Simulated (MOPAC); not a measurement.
# CH6BrNSi (SMILES C[SiH](N)Br) at PM7

What is the vertical ionisation energy of CH6BrNSi at PM7? 

The results are computed with MOPAC 23.2.5.

3 further runs of the same task are left out: 1 that didn't finish, 2 set aside as unsound or not needed.

## Step 1: The molecule

CH6BrNSi: 10 atoms, total charge 0, spin state singlet. SMILES: `C[SiH](N)Br`. The shape was relaxed beforehand at PM7. This is one conformer, not always the lowest.

Bond lengths: C1–Si2 1.852 Å, Si2–N3 1.754 Å, Si2–Br4 2.222 Å, C1–H5 1.108 Å, C1–H6 1.109 Å, C1–H7 1.107 Å, Si2–H8 1.461 Å, N3–H9 1.011 Å, N3–H10 1.009 Å. Some angles: C1–Si2–N3 110.2°, C1–Si2–Br4 107.7°, N3–Si2–Br4 111.8°, C1–Si2–H8 111.0°, N3–Si2–H8 108.7°, Br4–Si2–H8 107.5°, Si2–C1–H5 111.4°, Si2–C1–H6 111.2°, Si2–C1–H7 112.9°, Si2–N3–H9 120.3°.

## Step 2: Vibrational wavenumbers at PM7

run.mop

```
PM7 FORCE THERMO(298,398,100) AUX(PRECISION=9) THREADS=1
CH6BrNSi
C[SiH](N)Br
C     -0.948847 +1     0.992284 +1    -0.348044 +1
Si    -0.149808 +1    -0.630643 +1     0.047336 +1
N      1.411897 +1    -0.368611 +1     0.801226 +1
Br     0.032120 +1    -1.772628 +1    -1.850088 +1
H     -0.340593 +1     1.579438 +1    -1.064698 +1
H     -1.065708 +1     1.614090 +1     0.562644 +1
H     -1.955917 +1     0.880079 +1    -0.793546 +1
H     -0.982425 +1    -1.416147 +1     0.955439 +1
H      2.083465 +1     0.256392 +1     0.377302 +1
H      1.878071 +1    -1.105390 +1     1.309951 +1
```

Launch:

```
mopac run.mop
```

run.out:

```text
MOPAC v23.2.5
PM7 CALCULATION RESULTS
[...]
           Empirical Formula: C H6 N Si Br  =    10 atoms
      MOLECULAR POINT GROUP   :   C1
[...]
 DIPOLE           X         Y         Z       TOTAL
 POINT-CHG.    -0.791     0.686     1.706     2.002
 HYBRID         0.051     0.875    -0.871     1.236
 SUM           -0.740     1.561     0.835     1.919
          GRADIENT NORM =   0.05887
[...]
          ZERO POINT ENERGY      41.305 KCAL/MOL
[...]
 FREQUENCY           135.05         C  1 -- H  7         +33.0% (408.7%)      0.0%
[...]
 FREQUENCY           169.44         C  1 -- Si 2         +24.3% (289.1%)      4.4%
[...]
 FREQUENCY          2637.43         C  1 -- H  7         +56.1% ( 77.3%)     98.6%
[...]
 FREQUENCY          2737.86         C  1 -- H  7         +35.0% ( 56.7%)     96.6%
[...]
 FREQUENCY          2750.88         N  3 -- H  9         +52.6% ( 74.2%)     98.2%
[...]
 FREQUENCY          2794.32         N  3 -- H 10         +53.5% ( 71.8%)     98.1%
[...]
   TEMP. (K)   PARTITION FUNCTION   H.O.F.    ENTHALPY  HEAT CAPACITY ENTROPY
                                   KCAL/MOL   CAL/MOLE    CAL/K/MOL  CAL/K/MOL
 298.00  VIB.     0.1834D+02                  2467.1249    16.9214    14.0595
         ROT.     0.2040D+06                   888.2803     2.9808    27.2759
         INT.     0.3740D+07                  3355.4052    19.9022    41.3353
         TRA.     0.1602D+28                  1480.4672     4.9680    40.7199
         TOT.                      -53.923    4835.8724    24.8703    82.0552
 298.00  VIB.     0.1834D+02                  2467.1249    16.9214    14.0595
         ROT.     0.2040D+06                   888.2803     2.9808    27.2759
[...]
           FORCE CONSTANT IN CARTESIAN COORDINATES (Millidynes/A)
    ATOM   CHEMICAL       X               Y               Z
   NUMBER   SYMBOL  FORCE CONSTANT  FORCE CONSTANT  FORCE CONSTANT
      1       C        5.034778        5.796264        5.735373
      2      Si        4.721254        5.618552        4.313856
      3       N        5.372015        6.123883        2.528628
      4      Br        0.401270        0.762430        1.745616
      5       H        1.070470        1.213825        2.819935
      6       H        1.055282        1.385791        2.653376
      7       H        1.132398        3.429054        0.552946
      8       H        0.631274        0.945284        2.079177
      9       H        1.146098        2.352995        1.822033
     10       H        3.781344        0.954320        0.588119
[...]
 * JOB ENDED NORMALLY *
[...]
```

It took 0.63 s on 1 thread of AMD EPYC 7R43 (Zen 3), shared host.

## Step 3: The doublet cation: a single-point energy at PM7

calc.mop

```
DOUBLET UHF DISP 1SCF CHARGE=1 PM7 THREADS=1 AUX(PRECISION=6)
CH6BrNSi energy

C     -0.948847 +1     0.992284 +1    -0.348044 +1
Si    -0.149808 +1    -0.630643 +1     0.047336 +1
N      1.411897 +1    -0.368611 +1     0.801226 +1
Br     0.032120 +1    -1.772628 +1    -1.850088 +1
H     -0.340593 +1     1.579438 +1    -1.064698 +1
H     -1.065708 +1     1.614090 +1     0.562644 +1
H     -1.955917 +1     0.880079 +1    -0.793546 +1
H     -0.982425 +1    -1.416147 +1     0.955439 +1
H      2.083465 +1     0.256392 +1     0.377302 +1
H      1.878071 +1    -1.105390 +1     1.309951 +1
```

Launch:

```
mopac calc.mop
```

calc.out:

```text
MOPAC v23.2.5
PM7 CALCULATION RESULTS
[...]
           Empirical Formula: C H6 N Si Br  =    10 atoms
      MOLECULAR POINT GROUP   :   C1
[...]
     SCF FIELD WAS ACHIEVED
[...]
                              SUM =        158.05988 KCAL/MOL = FINAL HEAT OF FORMATION
          TOTAL ENERGY            =       -706.93232 EV
          ELECTRONIC ENERGY       =      -2172.47900 EV
          CORE-CORE REPULSION     =       1465.54669 EV
          COSMO AREA              =        129.44 SQUARE ANGSTROMS
          COSMO VOLUME            =        121.21 CUBIC ANGSTROMS
          IONIZATION POTENTIAL    =         14.917309 EV
          ALPHA SOMO LUMO (EV)    =        -14.940 -5.417
          BETA  SOMO LUMO (EV)    =        -14.917 -8.743
          NO. OF ALPHA ELECTRONS  =         13
          NO. OF BETA  ELECTRONS  =         12
          MOLECULAR WEIGHT        =        140.0546         POINT GROUP:  C1
[...]
                             CARTESIAN COORDINATES
   1    C       -0.948847000     0.992284000    -0.348044000
   2   Si       -0.149808000    -0.630643000     0.047336000
   3    N        1.411897000    -0.368611000     0.801226000
   4   Br        0.032120000    -1.772628000    -1.850088000
   5    H       -0.340593000     1.579438000    -1.064698000
   6    H       -1.065708000     1.614090000     0.562644000
   7    H       -1.955917000     0.880079000    -0.793546000
   8    H       -0.982425000    -1.416147000     0.955439000
   9    H        2.083465000     0.256392000     0.377302000
  10    H        1.878071000    -1.105390000     1.309951000
           Empirical Formula: C H6 N Si Br  =    10 atoms
[...]
              NET ATOMIC CHARGES AND DIPOLE CONTRIBUTIONS
  ATOM NO.   TYPE          CHARGE      No. of ELECS.   s-Pop       p-Pop       d-Pop
    1          C          -0.557560        4.5576     1.05090     3.50666
    2         Si           0.214789        3.7852     0.82662     2.69351     0.26508
    3          N          -0.140328        5.1403     1.54033     3.59999
    4         Br           0.118757        6.8812     1.90463     4.97417     0.00244
    5          H           0.196150        0.8038     0.80385
    6          H           0.203560        0.7964     0.79644
    7          H           0.218932        0.7811     0.78107
    8          H           0.133723        0.8663     0.86628
    9          H           0.303632        0.6964     0.69637
   10          H           0.308345        0.6917     0.69166
 DIPOLE           X         Y         Z       TOTAL
 POINT-CHG.     3.005     2.919     5.938     7.267
 HYBRID         1.131     0.552     0.055     1.259
 SUM            4.135     3.471     5.993     8.066
[...]
                    (S**2)  =    0.770212
[...]
 * JOB ENDED NORMALLY *
[...]
```

It took 0.08 s on 1 thread of AMD EPYC 7R43 (Zen 3), shared host.

## Step 4: Outcome

At PM7:

| quantity | value |
| --- | --- |
| run 2, PM7: heat of formation | -53.9 kcal/mol |
| run 2, PM7: lowest harmonic wavenumber | 135 cm⁻¹ |
| run 2, PM7: highest harmonic wavenumber | 2794 cm⁻¹ |
| run 2, PM7: zero-point energy | 172.8 kJ/mol |
| doublet cation: total energy | -25.97928 Eh |
| doublet cation: HOMO energy (over α and β) | -14.92 eV |
| doublet cation: LUMO energy (over α and β) | -8.74 eV |
| doublet cation: dispersion energy | -2.12 kJ/mol |
| doublet cation: heat of formation | 158.1 kcal/mol |
| doublet cation: ⟨S²⟩ | 0.770 |
| vertical ionisation energy (to the doublet cation) | 9.192 eV |

The vertical ionisation energy comes to 9.19 eV (887 kJ/mol). All 24 modes (run 2, PM7) are real, so the shape is a minimum at this level.
